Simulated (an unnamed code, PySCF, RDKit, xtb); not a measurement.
**Which structure has the formula BNCl2O?**

Given the formula BNCl2O and nothing else, which arrangement of the atoms is the most stable in the gas at 298.15 K, and what are its properties?

The funnel: GFN2-xTB relaxations, single points with a density functional, relaxations at B3LYP/6-31G*, harmonic vibrations, and a last energy at a higher level. All values are calculated.

5 further runs of the same task are left out: 5 set aside as unsound or not needed.

## Step 1: Drawing up candidates

A program enumerates the bonding patterns with one Lewis structure each (two rings at most, one unusual centre or charged pair), with their diastereomers. O–O, O–halogen and N–halogen bonds and N–N–N chains are not drawn. That gives 3 candidates.

| label | SMILES | spin |
| --- | --- | --- |
| c413 | [N-]=[O+]B(Cl)Cl | singlet |
| c458 | Cl[B-]1(Cl)N=[O+]1 | singlet |
| c576 | O=NB(Cl)Cl | singlet |

Candidates are built by distance geometry, with a force field where one applies, in up to four conformers (letters a to d). 1 start with atoms placed at random is added, to find patterns that the rules miss.

## Step 2: Cheap relaxation of all starts

All 4 starts are relaxed the same way. One of them, c576a (enumerated, embedded by distance geometry and UFF), in full:

Input file start.xyz:

```xyz
5
c576a
B     -2.903411     0.135635     1.103755
Cl    -2.145121     1.421242     2.223053
Cl    -2.827339    -1.652206     1.624323
N     -3.500939     0.558427    -0.206539
O     -3.535491     1.704738    -0.533737
```

Started as:

```bash
$ xtb start.xyz --gfn 2 --opt
```

The program printed, cut to the lines that bear on the results:

```text
* xtb version 6.7.1
[...]
          :  # basis functions                  32          :
[...]
          :  # electrons                        28          :
[...]
          :  Hamiltonian                  GFN2-xTB          :
[...]
          :  net charge                          0          :
          :  unpaired electrons                  0          :
[...]
   *** convergence criteria satisfied after 19 iterations ***
[...]
   *** GEOMETRY OPTIMIZATION CONVERGED AFTER 16 ITERATIONS ***
[...]
   *** convergence criteria satisfied after 3 iterations ***
[...]
         ::                     SUMMARY                     ::
         :::::::::::::::::::::::::::::::::::::::::::::::::::::
         :: total energy             -17.281032425117 Eh    ::
         :: gradient norm              0.001002011900 Eh/a0 ::
         :: HOMO-LUMO gap              0.497358067526 eV    ::
         ::.................................................::
         :: SCC energy               -17.349838366010 Eh    ::
         :: -> isotropic ES            0.041570159878 Eh    ::
         :: -> anisotropic ES          0.003357833230 Eh    ::
         :: -> anisotropic XC          0.006024977000 Eh    ::
         :: -> dispersion             -0.003449711674 Eh    ::
         :: repulsion energy           0.068805940893 Eh    ::
         :: add. restraining           0.000000000000 Eh    ::
         :: total charge              -0.000000000000 e     ::
         :::::::::::::::::::::::::::::::::::::::::::::::::::::
[...]
        14        1.9999           -0.4086810             -11.1208 (HOMO)
        15        0.0001           -0.3904034             -10.6234 (LUMO)
[...]
     #   Z          covCN         q      C6AA      α(0)
     1   5 B        2.484     0.353    18.299     7.526
     2  17 Cl       0.940    -0.152   103.887    15.593
     3  17 Cl       0.863    -0.190   105.081    15.682
     4   7 N        1.873     0.122    19.781     6.593
     5   8 O        0.923    -0.133    16.994     5.528
[...]
     #   Z sym  total        # sym  WBO       # sym  WBO       # sym  WBO
 ---------------------------------------------------------------------------
     1   5 B    3.505 --     4 N    1.477     3 Cl   1.003     2 Cl   0.869
                             5 O    0.156
     2  17 Cl   1.231 --     1 B    0.869     4 N    0.157     5 O    0.156
     3  17 Cl   1.189 --     1 B    1.003
     4   7 N    3.528 --     5 O    1.810     1 B    1.477     2 Cl   0.157
     5   8 O    2.175 --     4 N    1.810     1 B    0.156     2 Cl   0.156
 ---------------------------------------------------------------------------
[...]
molecular dipole:
                 x           y           z       tot (Debye)
 q only:       -0.079       0.077      -0.172
   full:        0.001      -0.000       0.003       0.008
molecular quadrupole (traceless):
[...]
          | TOTAL ENERGY              -17.281032425117 Eh   |
          | GRADIENT NORM               0.001002011900 Eh/α |
          | HOMO-LUMO GAP               0.497358067526 eV   |
           -------------------------------------------------
[...]
```

## Step 3: Distinct minima at GFN2-xTB

4 of the 4 relaxations converged. 4 distinct structures remain:

```csv
label,start,SMILES after,spin,energy (kcal/mol),note
c576a,drawn,O=NB(Cl)Cl,singlet,0.0,
c458a,drawn,Cl[B-]1(Cl)N=[O+]1,singlet,21.7,
c413a,drawn,[N-]=[O+]B(Cl)Cl,singlet,27.5,
c713,random,[Cl][B][Cl].[N][O] ‡,singlet,78.8,loosely bound
```

‡ marks the bonded skeleton alone, with all bonds drawn single: no Lewis structure was assigned that passes a check against the bond lengths.

## Step 4: Single points on the low minima

A choice of the minima (the low ones first, few conformers of a pattern, up to a cap) and the lowest that fell apart get a single point at r2SCAN-D4/def2-SVP on the tight-binding geometry, and one at HF/STO-3G for comparison. The lowest singlets are also tried as triplets at the same geometry (label ending in t). The first, c576a:

Input file input.yaml:

```yaml
crystal:
  periodic: [false, false, false]
  atoms:
    - symbol: B
      position_ang: [-2.848521, 0.147736, 1.170605]
    - symbol: Cl
      position_ang: [-2.135980, 1.355450, 2.266903]
    - symbol: Cl
      position_ang: [-2.907938, -1.562975, 1.458615]
    - symbol: N
      position_ang: [-3.325887, 0.760154, 0.098485]
    - symbol: O
      position_ang: [-3.693975, 1.467471, -0.783754]
basis:
  gaussian:
    orbitals: def2-SVP
output:
  orbitals: {seedname: orbitals}
scf:
  lower_state_search: off
hamiltonian:
  xc: {name: r2SCAN}
  dispersion: d4
```

Started as:

```bash
$ dft run input.yaml --threads 1 --pin off --max-ram 2610MiB --events-out events.jsonl --progress --plain --runs-dir runs
```

The program printed, cut to the lines that bear on the results:

```text
Warning: RAYON_NUM_THREADS=1 ignored (pool sized by the plan → 1); use --threads N
Functional definition: r2SCAN
  name "r2SCAN"
[...]
859 factors; their error is unknown
[...]
mean field -29243.47162867 eV, -1074.6777604167 hartree, gradient 6.1e-7 eV, S^2 0.000000; 0 other end points of the search recorded, 0 dependent functions left out
reference -29243.47163422 eV, -1074.6777606206 hartree; 27, 27 occupied and 51, 51 virtual orbitals, 859 factors
Total energy: -29243.50425679 eV, -1074.6789594778 hartree
Checks for a lower state left out: stability, starts, cluster_reference, orbital_swaps, neighbouring_geometries, increment
```

Run time: 7.6 s. Hardware: 1 thread of Intel Xeon at 2.50GHz (Skylake/Cascade Lake), shared host.

Relative energies in kcal/mol, each column from its lowest structure that stays in one piece:

| label | SMILES | spin | GFN2-xTB | HF/STO-3G | r2SCAN-D4/def2-SVP |
| --- | --- | --- | --- | --- | --- |
| c576at | O=NB(Cl)Cl | triplet | – | – | 0.0 |
| c576a | O=NB(Cl)Cl | singlet | 0.0 | 12.2 | 3.7 |
| c458a | Cl[B-]1(Cl)N=[O+]1 | singlet | 21.7 | 0.0 | 8.3 |
| c413at | [N-]=[O+]B(Cl)Cl | triplet | – | – | 14.1 |
| c458at | Cl[B-]1(Cl)N=[O+]1 | triplet | – | – | 20.3 |
| c413a | [N-]=[O+]B(Cl)Cl | singlet | 27.5 | 22.3 | 42.3 |
| c713 | [Cl][B][Cl].[N][O] ‡ | singlet | 78.8 | 186.4 | 95.1 |

‡ marks the bonded skeleton alone, with all bonds drawn single: no Lewis structure was assigned that passes a check against the bond lengths.

## Step 5: Refinement at B3LYP/6-31G*

4 candidates are relaxed at B3LYP/6-31G* (chosen among the lowest in one piece, with other spins of them). The first, c576at:

Input file input.yaml:

```yaml
basis:
  gaussian: {orbitals: 6-31G_st_-spherical.json}
crystal:
  periodic: [false, false, false]
  atoms:
    - symbol: B
      position_ang: [-2.848521, 0.147736, 1.170605]
    - symbol: Cl
      position_ang: [-2.135980, 1.355450, 2.266903]
    - symbol: Cl
      position_ang: [-2.907938, -1.562975, 1.458615]
    - symbol: "N"
      position_ang: [-3.325887, 0.760154, 0.098485]
    - symbol: O
      position_ang: [-3.693975, 1.467471, -0.783754]
magnetization: {spin_polarized: true, initial_magnetization: 2}
hamiltonian: {xc: {name: B3LYP}}
relax: {f_tol: 0.003}
```

The basis set 6-31G* is read from a file made from the Basis Set Exchange's data (not shown).

Started as:

```bash
$ dft run input.yaml --threads 1 --pin off --max-ram 2610MiB --events-out events.jsonl --progress --plain --runs-dir runs
```

The program printed, cut to the lines that bear on the results:

```text
Warning: RAYON_NUM_THREADS=1 ignored (pool sized by the plan → 1); use --threads N
[...]
Functional definition: B3LYP
  name "B3LYP"
[...]
834 factors; integrals over basis functions are off by at most 1.7e-4 eV
[...]
mean field -29257.66774763 eV, -1075.1994581658 hartree, gradient 3.1e-5 eV, S^2 2.005569; 0 other end points of the search recorded, 0 dependent functions left out
[...]
reference -29257.66793469 eV, -1075.1994650401 hartree; 28, 26 occupied and 50, 52 virtual orbitals, 834 factors
relax step   1: F+E_penalty+E_count = -29257.66774763 eV  Δ(F+E_penalty+E_count) = +0.000e0 eV  max|allowed force component| = 2.560e0 eV/Å  Δτ_max = 0.0000 Å  (30 SCF iters, accepted)
[...]
relax step   7: F+E_penalty+E_count = -29258.22872887 eV  Δ(F+E_penalty+E_count) = -7.581e-3 eV  max|allowed force component| = 1.262e-2 eV/Å  Δτ_max = 0.0151 Å  (36 SCF iters, accepted)
[...]
relax step   8: F+E_penalty+E_count = -29258.22873459 eV  Δ(F+E_penalty+E_count) = -5.726e-6 eV  max|allowed force component| = 2.554e-3 eV/Å  Δτ_max = 0.0013 Å  (27 SCF iters, accepted)
834 factors; integrals over basis functions are off by at most 3.7e-4 eV
mean field -29258.22873459 eV, -1075.2200740566 hartree, gradient 1.5e-5 eV, S^2 2.005373; 1 other end points of the search recorded, 0 dependent functions left out
[...]
reference -29258.22892394 eV, -1075.2200810149 hartree; 28, 26 occupied and 50, 52 virtual orbitals, 834 factors
Total energy: -29258.22892394 eV, -1075.2200810149 hartree
Atom 0 at    -2.852713     0.162178     1.158753 Å, force    -0.001321    -0.000082    -0.002046 eV/Å
Atom 1 at    -2.152188     1.358675     2.236940 Å, force     0.000780     0.000297     0.000935 eV/Å
Atom 2 at    -2.861974    -1.547366     1.542644 Å, force    -0.000290    -0.000366     0.001079 eV/Å
Atom 3 at    -3.447740     0.561053    -0.089928 Å, force     0.002554    -0.001238     0.000084 eV/Å
Atom 4 at    -3.597686     1.633295    -0.637556 Å, force    -0.001722     0.001390    -0.000053 eV/Å
Dipole moment:    -0.004980    -0.025503    -0.003419 e Å
```

Wall time 2 min (1 thread of Intel Xeon at 2.50GHz (Skylake/Cascade Lake), shared host).

Energy change by step (eV): 0.0000, -0.2376, -0.4419, -0.1652, -0.4873, -0.5534, -0.5610, -0.5610.

After the run. Bond lengths: B1–Cl2 1.756 Å, B1–Cl3 1.752 Å, B1–N4 1.440 Å, N4–O5 1.213 Å. Angles: Cl2–B1–Cl3 122.2°, Cl2–B1–N4 120.6°, Cl3–B1–N4 117.3°, B1–N4–O5 133.4°.

## Step 6: After refinement

```
 label     spin  r2SCAN-D4/def2-SVP (kcal/mol)  B3LYP/6-31G*, relaxed (kcal/mol)     time
c576at  triplet                            0.0                               0.0    2 min
c413at  triplet                           14.1                               9.5  2.5 min
 c576a  singlet                            3.7                              10.8  3.3 min
 c458a  singlet                            8.3                              14.9     60 s
```

c576at: Bond lengths: B1–Cl2 1.756 Å, B1–Cl3 1.752 Å, B1–N4 1.440 Å, N4–O5 1.213 Å. Angles: Cl2–B1–Cl3 122.2°, Cl2–B1–N4 120.6°, Cl3–B1–N4 117.3°, B1–N4–O5 133.4°.

c413at: Bond lengths: B1–Cl2 1.749 Å, B1–Cl3 1.750 Å, B1–O5 1.381 Å, N4–O5 1.325 Å. Angles: Cl2–B1–Cl3 122.3°, Cl2–B1–O5 116.0°, Cl3–B1–O5 121.7°, B1–O5–N4 124.2°.

c576a: Bond lengths: B1–Cl2 1.759 Å, B1–Cl3 1.759 Å, B1–N4 1.410 Å, N4–O5 1.196 Å. Angles: Cl2–B1–Cl3 124.4°, Cl2–B1–N4 117.2°, Cl3–B1–N4 117.2°, B1–N4–O5 146.1°.

c458a: Bond lengths: B1–Cl2 1.774 Å, B1–Cl3 1.774 Å, B1–N4 1.511 Å, N4–O5 1.256 Å. Angles: Cl2–B1–Cl3 122.4°, Cl2–B1–N4 117.5°, Cl3–B1–N4 117.5°, B1–N4–O5 71.2°.

## Step 7: Harmonic analysis of the finalists

The lowest few in one piece go on as finalists (c458a drops out). Harmonic vibrations at B3LYP/6-31G* test each finalist and give the zero-point energy and the thermal terms. The first, c576at:

Input file input.yaml:

```yaml
crystal:
  periodic: [false, false, false]
  atoms:
    - {symbol: B, position_ang: [-2.852713, 0.162178, 1.158753]}
    - {symbol: Cl, position_ang: [-2.152188, 1.358675, 2.236940]}
    - {symbol: Cl, position_ang: [-2.861974, -1.547366, 1.542644]}
    - {symbol: N, position_ang: [-3.447740, 0.561053, -0.089928]}
    - {symbol: O, position_ang: [-3.597686, 1.633295, -0.637556]}
basis:
  gaussian:
    orbitals: 6-31G_st_-spherical.json
magnetization:
  spin_polarized: true
  initial_magnetization: 2
hamiltonian:
  xc: {name: B3LYP}
scf:
  lower_state_search: off
phonons: {}
```

The basis set 6-31G* is read from a file made from the Basis Set Exchange's data (not shown).

Started as:

```bash
$ dft run input.yaml --threads 1 --pin off --max-ram 2610MiB --events-out events.jsonl --progress --plain --runs-dir runs
```

The program printed, cut to the lines that bear on the results:

```text
Warning: RAYON_NUM_THREADS=1 ignored (pool sized by the plan → 1); use --threads N
[... 2 set-up lines as earlier in the session ...]
[...]
837 factors; integrals over basis functions are off by at most 2.6e-4 eV
[...]
mean field -29258.22874235 eV, -1075.2200743414 hartree, gradient 2.4e-6 eV, S^2 2.005373; 0 other end points of the search recorded, 0 dependent functions left out
[...]
reference -29258.22893034 eV, -1075.2200812500 hartree; 28, 26 occupied and 50, 52 virtual orbitals, 837 factors
[...]
837 factors; integrals over basis functions are off by at most 2.6e-4 eV
mean field -29258.22869530 eV, -1075.2200726125 hartree, gradient 1.5e-6 eV, S^2 2.005371; 0 other end points of the search recorded, 0 dependent functions left out
[...]
reference -29258.22888327 eV, -1075.2200795204 hartree; 28, 26 occupied and 50, 52 virtual orbitals, 837 factors
[...]
reference -29258.22887130 eV, -1075.2200790803 hartree; 28, 26 occupied and 50, 52 virtual orbitals, 837 factors
Total energy: -29258.22893034 eV, -1075.2200812500 hartree
Atom 0 at    -2.852713     0.162178     1.158753 Å, force    -0.001340    -0.000168    -0.002072 eV/Å
Atom 1 at    -2.152188     1.358675     2.236940 Å, force     0.000816     0.000352     0.000997 eV/Å
Atom 2 at    -2.861974    -1.547366     1.542644 Å, force    -0.000297    -0.000330     0.001062 eV/Å
Atom 3 at    -3.447740     0.561053    -0.089928 Å, force     0.002557    -0.001274     0.000099 eV/Å
Atom 4 at    -3.597686     1.633295    -0.637556 Å, force    -0.001737     0.001420    -0.000086 eV/Å
Dipole moment:    -0.004981    -0.025505    -0.003419 e Å
Vibrations: 172.91 201.47 258.28 415.99 474.56 554.85 989.81 1108.12 1745.83 cm⁻¹, zero-point energy 0.367106 eV
Checks for a lower state left out: stability, starts, cluster_reference, orbital_swaps, neighbouring_geometries, increment
```

Run time: 3.4 min. Hardware: 1 thread of Intel Xeon at 2.50GHz (Skylake/Cascade Lake), shared host.

## Step 8: Thermal terms of the finalists

At 298.15 K and 1 atm, ideal gas, rigid rotor and harmonic oscillator:

| label | SMILES | spin | point group | lowest mode (cm⁻¹) | zero-point (kcal/mol) | G − E (kcal/mol) |
| --- | --- | --- | --- | --- | --- | --- |
| c576at | O=NB(Cl)Cl | triplet | Cs | 173 | 8.5 | -11.0 |
| c413at | [N][O][B]([Cl])[Cl] ‡ | triplet | Cs | 158 | 7.8 | -11.6 |
| c576a | O=NB(Cl)Cl | singlet | Cs | 131 | 8.2 | -10.9 |

‡ marks the bonded skeleton alone, with all bonds drawn single: no Lewis structure was assigned that passes a check against the bond lengths.

## Step 9: Last filter: a higher level

Each finalist gets a single point at CCSD(T)/def2-SVP + MP2/def2-TZVPP - MP2/def2-SVP.

c576at, CCSD(T)/def2-SVP:

input.yaml: that of step 7 with these lines changed.

```diff
@@ -10,3 +10,3 @@
   gaussian:
-    orbitals: 6-31G_st_-spherical.json
+    orbitals: def2-SVP
 magnetization:
@@ -14,6 +14,6 @@
   initial_magnetization: 2
-hamiltonian:
-  xc: {name: B3LYP}
+correlation:
+  method: ccsd_t
+  frozen_orbitals: {O: 1, B: 1, Cl: 5, "N": 1}
 scf:
-  lower_state_search: off
-phonons: {}
+  omitted_lower_state_checks: [cluster_reference]
```

Started as:

```bash
$ dft run input.yaml --threads 1 --pin off --max-ram 2610MiB --events-out events.jsonl --progress --plain --runs-dir runs
```

The program printed, cut to the lines that bear on the results:

```text
Warning: RAYON_NUM_THREADS=1 ignored (pool sized by the plan → 1); use --threads N
Functional definition: HF
  name "HF"
[...]
735 factors; integrals over basis functions are off by at most 1.3e-3 eV
[...]
mean field -29187.17537019 eV, -1072.6089110765 hartree, gradient 2.7e-6 eV, S^2 2.028988; 4 other end points of the search recorded, 0 dependent functions left out
13 core orbitals not correlated: weight in the atoms' cores, before any rotation towards them, 1.000 or more for the frozen orbitals, at most 0.000 for the correlated occupied ones
reference -29187.17537019 eV, -1072.6089110765 hartree; 15, 13 occupied and 50, 52 virtual orbitals, 735 factors
second order -17.91462527 eV of doubles, -0.00000000 eV of singles
cycle   1  -18.21317025 eV  change   -3.0e-1 eV  update   1.0e-1
[...]
cycle  10  -18.80000638 eV  change    2.0e-5 eV  update   2.4e-5
perturbative correction -0.56898318 eV, -0.0209097462 hartree
Total energy: -29206.54435975 eV, -1073.3207083141 hartree
Checks for a lower state left out: cluster_reference
```

Run time: 32 s. Hardware: 1 thread of Intel Xeon at 2.50GHz (Skylake/Cascade Lake), shared host.

## Step 10: c576at at MP2/def2-TZVPP

Input file input.yaml:

```yaml
crystal:
  periodic: [false, false, false]
  atoms:
    - {symbol: B, position_ang: [-2.852713, 0.162178, 1.158753]}
    - {symbol: Cl, position_ang: [-2.152188, 1.358675, 2.236940]}
    - {symbol: Cl, position_ang: [-2.861974, -1.547366, 1.542644]}
    - {symbol: "N", position_ang: [-3.447740, 0.561053, -0.089928]}
    - {symbol: O, position_ang: [-3.597686, 1.633295, -0.637556]}
basis:
  gaussian: {orbitals: def2-TZVPP}
magnetization: {spin_polarized: true, initial_magnetization: 2}
correlation: {method: mp2, frozen_orbitals: {O: 1, B: 1, Cl: 5, "N": 1}}
```

Started as:

```bash
$ dft run input.yaml --threads 1 --pin off --max-ram 2610MiB --events-out events.jsonl --progress --plain --runs-dir runs
```

The program printed:

```text
Warning: RAYON_NUM_THREADS=1 ignored (pool sized by the plan → 1); use --threads N
[... 2 set-up lines as earlier in the session ...]
  exchange = exact_x
  correlation = 0
1109 factors; integrals over basis functions are off by at most 7.3e-4 eV
mean field evaluation 1: about -29198.6391 eV, gradient 1.7e1 eV
mean field evaluation 2: about -29198.6452 eV, gradient 1.7e1 eV
mean field evaluation 4: about -29200.5417 eV, gradient 4.1e0 eV
mean field evaluation 8: about -29200.6716 eV, gradient 3.5e-1 eV
mean field evaluation 16: about -29200.6045 eV, gradient 8.3e-1 eV
mean field -29200.67395138 eV, -1073.1049747857 hartree, gradient 4.3e-6 eV, S^2 2.037873; 2 other end points of the search recorded, 0 dependent functions left out
13 core orbitals not correlated: weight in the atoms' cores, before any rotation towards them, 1.000 or more for the frozen orbitals, at most 0.000 for the correlated occupied ones
reference -29200.67395138 eV, -1073.1049747857 hartree; 15, 13 occupied and 149, 151 virtual orbitals, 1109 factors
second order -23.45818698 eV of doubles, -0.00000000 eV of singles
Total energy: -29224.13213836 eV, -1073.9670472565 hartree
```

It took 24 s on 1 thread of Intel Xeon at 2.50GHz (Skylake/Cascade Lake), shared host.

## Step 11: c413at at CCSD(T)/def2-SVP

Input file input.yaml:

```yaml
crystal:
  periodic: [false, false, false]
  atoms:
    - {symbol: B, position_ang: [-0.801762, -1.253082, 0.760400]}
    - {symbol: Cl, position_ang: [0.650287, -1.304467, 1.734661]}
    - {symbol: Cl, position_ang: [-2.387133, -1.000159, 1.457771]}
    - {symbol: N, position_ang: [-1.612159, -1.413903, -1.483526]}
    - {symbol: O, position_ang: [-0.625826, -1.424346, -0.598279]}
basis:
  gaussian: {orbitals: def2-SVP}
scf: {omitted_lower_state_checks: [cluster_reference]}
magnetization: {spin_polarized: true, initial_magnetization: 2}
correlation: {method: ccsd_t, frozen_orbitals: {O: 1, B: 1, Cl: 5, "N": 1}}
```

Started as:

```bash
$ dft run input.yaml --threads 1 --pin off --max-ram 2610MiB --events-out events.jsonl --progress --plain --runs-dir runs
```

The program printed, cut to the lines that bear on the results:

```text
Warning: RAYON_NUM_THREADS=1 ignored (pool sized by the plan → 1); use --threads N
[... 2 set-up lines as earlier in the session ...]
[...]
738 factors; integrals over basis functions are off by at most 9.5e-4 eV
[...]
mean field -29187.74490677 eV, -1072.6298411597 hartree, gradient 7.6e-6 eV, S^2 2.019360; 0 other end points of the search recorded, 0 dependent functions left out
13 core orbitals not correlated: weight in the atoms' cores, before any rotation towards them, 1.000 or more for the frozen orbitals, at most 0.000 for the correlated occupied ones
reference -29187.74490677 eV, -1072.6298411597 hartree; 15, 13 occupied and 50, 52 virtual orbitals, 738 factors
second order -16.92945847 eV of doubles, -0.00000000 eV of singles
cycle   1  -17.49051178 eV  change   -5.6e-1 eV  update   1.0e-1
[...]
cycle  10  -18.05451351 eV  change    3.3e-5 eV  update   3.2e-5
perturbative correction -0.49537635 eV, -0.0182047450 hartree
Total energy: -29206.29479663 eV, -1073.3115370384 hartree
Checks for a lower state left out: cluster_reference
```

Wall time 27 s (1 thread of Intel Xeon at 2.50GHz (Skylake/Cascade Lake), shared host).

For c576a the log finds that unrestricted Hartree-Fock orbitals lie lower, a sign to watch the closed-shell reference there.

(Continued in part 2 of 2.)
